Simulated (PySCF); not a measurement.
# C₃H₇ClOSi: core binding energies at several levels of theory, part 3 of 4

PySCF 2.14.0. Atoms count from 0.

### Step 8. Core-electron binding energies: SCAN, X2C

Job settings and geometry (Å):

```
{"job": {"kind": "xps", "basis": "pcX-1"}, "charge": 0, "multiplicity": 1}
Cl     2.304675     2.718724    -4.389436
Si     2.890584     2.024845    -2.523625
O      1.858304     0.856648    -1.990458
C      0.560808     1.005165    -1.508583
C     -0.259752     2.226697    -1.789574
C     -0.590028     0.913308    -2.452124
H      2.917120     3.204399    -1.617700
H      4.212347     1.374444    -2.671534
H      0.448728     0.538510    -0.524193
H      0.165677     3.005750    -2.429016
H     -0.909709     2.604486    -0.995953
H     -1.483420     0.365666    -2.141232
H     -0.337136     0.823479    -3.511851
```

With the program's defaults for keys left out, this is: delta-SCF UKS SCAN, pcX-1 on the ionised atom, pcseg-1 elsewhere, spin-free X2C.

Standard output:

```text
ground state, core basis on atom 0 (Cl), 149 functions
  cycle   1  E = -945.36143409  |g| = 6.70e-01
  cycle   2  E = -945.15579838  |g| = 1.21e+00
  cycle   3  E = -945.44946969  |g| = 1.88e-01
  cycle   4  E = -945.45677058  |g| = 5.58e-02
  cycle   5  E = -945.45746427  |g| = 7.86e-03
  cycle   6  E = -945.45747883  |g| = 3.03e-03
  cycle   7  E = -945.45748099  |g| = 8.44e-04
  cycle   8  E = -945.45748040  |g| = 3.50e-04
  E(ground) = -945.48780904 Eh
hole in Cl 1s of atom 0
  cycle   1  E = -840.25864575  |g| = 5.47e+00
  cycle   2  E = -840.81107420  |g| = 2.10e+00
  cycle   3  E = -841.22555827  |g| = 8.05e-01
  cycle   4  E = -841.38740475  |g| = 5.31e-01
  cycle   5  E = -841.49230307  |g| = 1.51e-01
  cycle   6  E = -841.50111255  |g| = 2.63e-02
  cycle   7  E = -841.50130380  |g| = 1.75e-02
  cycle   8  E = -841.50146116  |g| = 2.97e-03
  cycle   9  E = -841.50146361  |g| = 8.19e-04
  cycle  10  E = -841.50146442  |g| = 1.86e-04
  E(ion) = -841.54031788 Eh   <S^2> = 0.7521   hole on atom = 1.000   binding energy = 2828.555 eV
hole in Cl 2p of atom 0
  cycle   1  E = -937.39319781  |g| = 1.70e+00
  cycle   2  E = -937.45610114  |g| = 1.19e+00
  cycle   3  E = -937.78813278  |g| = 3.79e-01
  cycle   4  E = -937.83505483  |g| = 2.16e-01
  cycle   5  E = -937.85246921  |g| = 4.12e-02
  cycle   6  E = -937.85325764  |g| = 1.34e-02
  cycle   7  E = -937.85334384  |g| = 3.15e-03
  cycle   8  E = -937.85334952  |g| = 8.21e-04
  cycle   9  E = -937.85334937  |g| = 2.29e-04
  E(ion) = -937.89346250 Eh   <S^2> = 0.7516   hole on atom = 1.001   binding energy = 206.653 eV
  2p3/2 = 206.058 eV   2p1/2 = 207.700 eV
ground state, core basis on atom 1 (Si), 149 functions
  cycle   1  E = -945.37504170  |g| = 1.83e-01
  cycle   2  E = -945.37508680  |g| = 3.89e-02
  cycle   3  E = -945.37494387  |g| = 3.93e-02
  cycle   4  E = -945.37518385  |g| = 1.45e-02
  cycle   5  E = -945.37522309  |g| = 7.56e-04
  cycle   6  E = -945.37522451  |g| = 1.99e-04
  E(ground) = -945.37985648 Eh
hole in Si 1s of atom 1
  cycle   1  E = -876.38770373  |g| = 4.35e+00
  cycle   2  E = -875.84483572  |g| = 2.39e+00
  cycle   3  E = -876.64298370  |g| = 1.13e+00
  cycle   4  E = -877.39222020  |g| = 2.89e-01
  cycle   5  E = -877.43148510  |g| = 1.01e-01
  cycle   6  E = -877.43701325  |g| = 3.65e-02
  cycle   7  E = -877.43753219  |g| = 1.87e-02
  cycle   8  E = -877.43766607  |g| = 7.40e-03
  cycle   9  E = -877.43769054  |g| = 1.76e-03
  cycle  10  E = -877.43769259  |g| = 5.68e-04
  cycle  11  E = -877.43769369  |g| = 1.92e-04
  E(ion) = -877.44870055 Eh   <S^2> = 0.7523   hole on atom = 1.000   binding energy = 1848.501 eV
hole in Si 2p of atom 1
  cycle   1  E = -941.05059192  |g| = 1.23e+00
  cycle   2  E = -940.70350783  |g| = 1.26e+00
  cycle   3  E = -941.26776260  |g| = 4.12e-01
  cycle   4  E = -941.36326579  |g| = 1.22e-01
  cycle   5  E = -941.36666550  |g| = 8.53e-02
  cycle   6  E = -941.36967848  |g| = 2.23e-02
  cycle   7  E = -941.36993893  |g| = 3.81e-03
  cycle   8  E = -941.36994570  |g| = 1.58e-03
  cycle   9  E = -941.36994919  |g| = 4.68e-04
  E(ion) = -941.38375762 Eh   <S^2> = 0.7518   hole on atom = 1.003   binding energy = 108.739 eV
  2p3/2 = 108.582 eV   2p1/2 = 109.208 eV
ground state, core basis on atom 2 (O), 137 functions
  cycle   1  E = -945.27931706  |g| = 3.56e-02
  cycle   2  E = -945.27929285  |g| = 2.96e-02
  cycle   3  E = -945.27956286  |g| = 8.25e-03
  cycle   4  E = -945.27957432  |g| = 4.50e-03
  cycle   5  E = -945.27957962  |g| = 1.02e-03
  cycle   6  E = -945.27958123  |g| = 1.92e-04
  E(ground) = -945.32310682 Eh
hole in O 1s of atom 2
  cycle   1  E = -924.66230259  |g| = 2.23e+00
  cycle   2  E = -923.90500345  |g| = 2.33e+00
  cycle   3  E = -925.36210040  |g| = 5.38e-01
  cycle   4  E = -925.44066536  |g| = 2.87e-01
  cycle   5  E = -925.48520643  |g| = 5.64e-02
  cycle   6  E = -925.48650022  |g| = 1.02e-02
  cycle   7  E = -925.48653890  |g| = 5.27e-03
  cycle   8  E = -925.48655375  |g| = 1.17e-03
  cycle   9  E = -925.48655366  |g| = 4.36e-04
  E(ion) = -925.53051667 Eh   <S^2> = 0.7617   hole on atom = 1.000   binding energy = 538.584 eV
ground state, core basis on atom 3 (C), 137 functions
  cycle   1  E = -945.27639088  |g| = 3.68e-02
  cycle   2  E = -945.27591927  |g| = 5.75e-02
  cycle   3  E = -945.27662559  |g| = 8.07e-03
  cycle   4  E = -945.27663219  |g| = 5.11e-03
  cycle   5  E = -945.27663949  |g| = 5.22e-04
  cycle   6  E = -945.27663903  |g| = 1.39e-04
  E(ground) = -945.32259880 Eh
hole in C 1s of atom 3
  cycle   1  E = -933.96314370  |g| = 1.51e+00
  cycle   2  E = -931.00284774  |g| = 2.68e+00
  cycle   3  E = -934.15965222  |g| = 8.80e-01
  cycle   4  E = -934.43747468  |g| = 4.92e-01
  cycle   5  E = -934.52034049  |g| = 1.25e-01
  cycle   6  E = -934.52627829  |g| = 3.51e-02
  cycle   7  E = -934.52699866  |g| = 9.03e-03
  cycle   8  E = -934.52705386  |g| = 3.74e-03
  cycle   9  E = -934.52706770  |g| = 1.61e-03
  cycle  10  E = -934.52706940  |g| = 7.86e-04
  cycle  11  E = -934.52707121  |g| = 3.94e-04
  E(ion) = -934.57185277 Eh   <S^2> = 0.7731   hole on atom = 1.000   binding energy = 292.543 eV
ground state, core basis on atom 4 (C), 137 functions
  cycle   1  E = -945.27607025  |g| = 4.26e-02
  cycle   2  E = -945.27563982  |g| = 5.82e-02
  cycle   3  E = -945.27645145  |g| = 5.40e-03
  cycle   4  E = -945.27644889  |g| = 5.67e-03
  cycle   5  E = -945.27645692  |g| = 5.52e-04
  cycle   6  E = -945.27645812  |g| = 1.18e-04
  E(ground) = -945.32307415 Eh
hole in C 1s of atom 4
  cycle   1  E = -934.02254333  |g| = 1.51e+00
  cycle   2  E = -933.23464659  |g| = 1.89e+00
  cycle   3  E = -934.51868099  |g| = 4.12e-01
  cycle   4  E = -934.55544065  |g| = 2.89e-01
  cycle   5  E = -934.58583595  |g| = 6.53e-02
  cycle   6  E = -934.58739858  |g| = 1.92e-02
  cycle   7  E = -934.58760399  |g| = 4.66e-03
  cycle   8  E = -934.58762099  |g| = 1.96e-03
  cycle   9  E = -934.58762482  |g| = 1.12e-03
  cycle  10  E = -934.58762478  |g| = 4.67e-04
  E(ion) = -934.63282968 Eh   <S^2> = 0.7694   hole on atom = 1.000   binding energy = 290.896 eV
```

Wall time 40 s (1 thread of Arm Neoverse V2, shared host); peak memory 0.66 GiB.

The holes in one table. −ε is the ground-state orbital energy:

| hole | stands for | environment | ΔSCF (eV; 2p as the shell's mean) | −ε (eV) | ⟨S²⟩ |
| --- | --- | --- | --- | --- | --- |
| Cl1s on Cl0 | Cl0 | chlorine bonded to Si | 2828.56 | 2763.7 | 0.752 |
| Cl2p on Cl0 | Cl0 | chlorine bonded to Si | 206.61 | 193.4 | 0.752 |
| Si1s on Si1 | Si1 | silicon bonded to Cl, O, 2 H | 1848.50 | 1795.1 | 0.752 |
| Si2p on Si1 | Si1 | silicon bonded to Cl, O, 2 H | 108.79 | 97.8 | 0.752 |
| O1s on O2 | O2 | oxygen bonded to C, Si | 538.58 | 517.0 | 0.762 |
| C1s on C3 | C3 | three-membered-ring carbon | 292.54 | 275.5 | 0.773 |
| C1s on C4 | C4, C5 | three-membered-ring carbon | 290.90 | 273.9 | 0.769 |

Each hole run stands for the others of its class of like atoms.

With the spin-orbit splitting: Cl0 2p3/2 206.06, 2p1/2 207.70 eV; Si1 2p3/2 108.58, 2p1/2 109.21 eV. The table gives each 2p level as the mean over the whole 2p shell (two parts 2p3/2, one part 2p1/2), which differs a little from the single hole in the log.

### Step 9. Core-electron binding energies: SCAN, X2C

The job, as its differences from that of step 8:

```diff
@@ -1,2 +1,2 @@
-{"job": {"kind": "xps", "basis": "pcX-1"}, "charge": 0, "multiplicity": 1}
+{"job": {"kind": "xps", "basis": "def2-TZVP"}, "charge": 0, "multiplicity": 1}
 Cl     2.304675     2.718724    -4.389436
```

Method: delta-SCF UKS SCAN, def2-TZVP on the ionised atom, pcseg-1 elsewhere, spin-free X2C.

Standard output:

```text
ground state, core basis on atom 0 (Cl), 146 functions
  cycle   1  E = -945.21016675  |g| = 6.67e-01
  cycle   2  E = -945.00644650  |g| = 1.21e+00
  cycle   3  E = -945.29810020  |g| = 1.87e-01
  cycle   4  E = -945.30544119  |g| = 5.25e-02
  cycle   5  E = -945.30603968  |g| = 1.07e-02
  cycle   6  E = -945.30606957  |g| = 4.50e-03
  cycle   7  E = -945.30607128  |g| = 1.11e-03
  cycle   8  E = -945.30607274  |g| = 3.69e-04
  E(ground) = -945.33543639 Eh
hole in Cl 1s of atom 0
  cycle   1  E = -840.09877964  |g| = 3.72e+00
  cycle   2  E = -840.02359742  |g| = 1.89e+00
  cycle   3  E = -840.71682586  |g| = 9.44e-01
  cycle   4  E = -841.14981447  |g| = 3.34e-01
  cycle   5  E = -841.17777324  |g| = 2.02e-01
  cycle   6  E = -841.19392803  |g| = 3.97e-02
  cycle   7  E = -841.19464483  |g| = 1.05e-02
  cycle   8  E = -841.19469853  |g| = 2.21e-03
  cycle   9  E = -841.19470160  |g| = 9.29e-04
  cycle  10  E = -841.19470211  |g| = 2.26e-04
  E(ion) = -841.23569666 Eh   <S^2> = 0.7518   hole on atom = 1.000   binding energy = 2832.698 eV
hole in Cl 2p of atom 0
  cycle   1  E = -937.23354172  |g| = 1.62e+00
  cycle   2  E = -936.91225314  |g| = 1.34e+00
  cycle   3  E = -937.52721504  |g| = 5.52e-01
  cycle   4  E = -937.66273757  |g| = 2.35e-01
  cycle   5  E = -937.68122935  |g| = 9.02e-02
  cycle   6  E = -937.68459424  |g| = 2.85e-02
  cycle   7  E = -937.68498234  |g| = 4.42e-03
  cycle   8  E = -937.68499050  |g| = 1.39e-03
  cycle   9  E = -937.68499242  |g| = 6.10e-04
  cycle  10  E = -937.68499365  |g| = 1.63e-04
  E(ion) = -937.72456981 Eh   <S^2> = 0.7515   hole on atom = 1.001   binding energy = 207.102 eV
  2p3/2 = 206.525 eV   2p1/2 = 208.146 eV
ground state, core basis on atom 1 (Si), 146 functions
  cycle   1  E = -945.33158614  |g| = 6.28e-02
  cycle   2  E = -945.33140148  |g| = 6.08e-02
  cycle   3  E = -945.33215456  |g| = 1.27e-02
  cycle   4  E = -945.33219918  |g| = 3.03e-03
  cycle   5  E = -945.33219952  |g| = 1.37e-03
  cycle   6  E = -945.33219792  |g| = 2.04e-04
  E(ground) = -945.33753060 Eh
hole in Si 1s of atom 1
  cycle   1  E = -876.32948323  |g| = 2.95e+00
  cycle   2  E = -875.53453409  |g| = 2.13e+00
  cycle   3  E = -876.55073371  |g| = 1.04e+00
  cycle   4  E = -877.23633449  |g| = 2.04e-01
  cycle   5  E = -877.25523722  |g| = 8.64e-02
  cycle   6  E = -877.25969736  |g| = 2.60e-02
  cycle   7  E = -877.26002291  |g| = 9.88e-03
  cycle   8  E = -877.26005335  |g| = 5.64e-03
  cycle   9  E = -877.26006771  |g| = 1.51e-03
  cycle  10  E = -877.26006763  |g| = 4.71e-04
  E(ion) = -877.27135033 Eh   <S^2> = 0.7521   hole on atom = 1.000   binding energy = 1852.175 eV
hole in Si 2p of atom 1
  cycle   1  E = -941.01140777  |g| = 1.19e+00
  cycle   2  E = -940.55151630  |g| = 1.30e+00
  cycle   3  E = -941.19771154  |g| = 4.61e-01
  cycle   4  E = -941.32035950  |g| = 1.24e-01
  cycle   5  E = -941.32391379  |g| = 8.83e-02
  cycle   6  E = -941.32709390  |g| = 2.54e-02
  cycle   7  E = -941.32742435  |g| = 3.74e-03
  cycle   8  E = -941.32743283  |g| = 1.56e-03
  cycle   9  E = -941.32743415  |g| = 4.78e-04
  E(ion) = -941.34295035 Eh   <S^2> = 0.7517   hole on atom = 1.003   binding energy = 108.698 eV
  2p3/2 = 108.539 eV   2p1/2 = 109.155 eV
ground state, core basis on atom 2 (O), 144 functions
  cycle   1  E = -945.32440266  |g| = 5.84e-02
  cycle   2  E = -945.32269941  |g| = 1.12e-01
  cycle   3  E = -945.32500181  |g| = 8.14e-03
  cycle   4  E = -945.32501686  |g| = 1.97e-03
  cycle   5  E = -945.32501659  |g| = 7.11e-04
  cycle   6  E = -945.32501746  |g| = 9.14e-05
  E(ground) = -945.36889538 Eh
hole in O 1s of atom 2
  cycle   1  E = -924.70293064  |g| = 2.14e+00
  cycle   2  E = -923.98376920  |g| = 2.12e+00
  cycle   3  E = -925.35334539  |g| = 5.97e-01
  cycle   4  E = -925.47053235  |g| = 2.71e-01
  cycle   5  E = -925.50940875  |g| = 6.60e-02
  cycle   6  E = -925.51123769  |g| = 9.16e-03
  cycle   7  E = -925.51126992  |g| = 4.84e-03
  cycle   8  E = -925.51128241  |g| = 1.23e-03
  cycle   9  E = -925.51128239  |g| = 4.02e-04
  E(ion) = -925.55536156 Eh   <S^2> = 0.7616   hole on atom = 1.000   binding energy = 539.154 eV
ground state, core basis on atom 3 (C), 144 functions
  cycle   1  E = -945.29776565  |g| = 8.79e-02
  cycle   2  E = -945.29395971  |g| = 1.67e-01
  cycle   3  E = -945.29910997  |g| = 8.18e-03
  cycle   4  E = -945.29912576  |g| = 3.16e-03
  cycle   5  E = -945.29912649  |g| = 6.41e-04
  cycle   6  E = -945.29912622  |g| = 2.23e-04
  E(ground) = -945.34554644 Eh
hole in C 1s of atom 3
  cycle   1  E = -933.98621127  |g| = 1.48e+00
  cycle   2  E = -931.03331590  |g| = 2.55e+00
  cycle   3  E = -934.12831435  |g| = 9.22e-01
  cycle   4  E = -934.44453983  |g| = 4.96e-01
  cycle   5  E = -934.53053755  |g| = 1.21e-01
  cycle   6  E = -934.53593988  |g| = 3.81e-02
  cycle   7  E = -934.53681581  |g| = 9.19e-03
  cycle   8  E = -934.53687638  |g| = 3.82e-03
  cycle   9  E = -934.53689088  |g| = 1.75e-03
  cycle  10  E = -934.53689333  |g| = 8.63e-04
  cycle  11  E = -934.53689354  |g| = 4.23e-04
  E(ion) = -934.58165923 Eh   <S^2> = 0.7726   hole on atom = 1.000   binding energy = 292.900 eV
ground state, core basis on atom 4 (C), 144 functions
  cycle   1  E = -945.29629357  |g| = 2.07e-02
  cycle   2  E = -945.29623277  |g| = 2.61e-02
  cycle   3  E = -945.29638418  |g| = 3.46e-03
  cycle   4  E = -945.29638691  |g| = 1.73e-03
  cycle   5  E = -945.29638673  |g| = 7.53e-04
  cycle   6  E = -945.29638839  |g| = 9.57e-05
  E(ground) = -945.34356567 Eh
hole in C 1s of atom 4
  cycle   1  E = -934.04173413  |g| = 1.47e+00
  cycle   2  E = -933.27353848  |g| = 1.77e+00
  cycle   3  E = -934.50368669  |g| = 4.56e-01
  cycle   4  E = -934.56189048  |g| = 2.86e-01
  cycle   5  E = -934.59197251  |g| = 6.10e-02
  cycle   6  E = -934.59336840  |g| = 2.06e-02
  cycle   7  E = -934.59360502  |g| = 4.79e-03
  cycle   8  E = -934.59362414  |g| = 2.18e-03
  cycle   9  E = -934.59362868  |g| = 1.17e-03
  cycle  10  E = -934.59362969  |g| = 4.97e-04
  E(ion) = -934.63896744 Eh   <S^2> = 0.7687   hole on atom = 1.000   binding energy = 291.287 eV
```

Wall time 45 s (1 thread of Arm Neoverse V2, shared host); peak memory 0.66 GiB.

Binding energies by hole, beside the orbital energy of the ground state; the difference holds orbital relaxation and, for a density functional, its self-interaction error:

| hole | stands for | environment | ΔSCF (eV; 2p as the shell's mean) | −ε (eV) | ⟨S²⟩ |
| --- | --- | --- | --- | --- | --- |
| Cl1s on Cl0 | Cl0 | chlorine bonded to Si | 2832.70 | 2764.3 | 0.752 |
| Cl2p on Cl0 | Cl0 | chlorine bonded to Si | 207.07 | 193.6 | 0.751 |
| Si1s on Si1 | Si1 | silicon bonded to Cl, O, 2 H | 1852.18 | 1795.9 | 0.752 |
| Si2p on Si1 | Si1 | silicon bonded to Cl, O, 2 H | 108.74 | 97.7 | 0.752 |
| O1s on O2 | O2 | oxygen bonded to C, Si | 539.15 | 517.1 | 0.762 |
| C1s on C3 | C3 | three-membered-ring carbon | 292.90 | 275.5 | 0.773 |
| C1s on C4 | C4, C5 | three-membered-ring carbon | 291.29 | 273.9 | 0.769 |

Each hole run stands for the others of its class of like atoms.

With the spin-orbit splitting: Cl0 2p3/2 206.52, 2p1/2 208.15 eV; Si1 2p3/2 108.54, 2p1/2 109.15 eV. The table gives each 2p level as the mean over the whole 2p shell (two parts 2p3/2, one part 2p1/2), which differs a little from the single hole in the log.

(Part 3 of 4 ends here.)
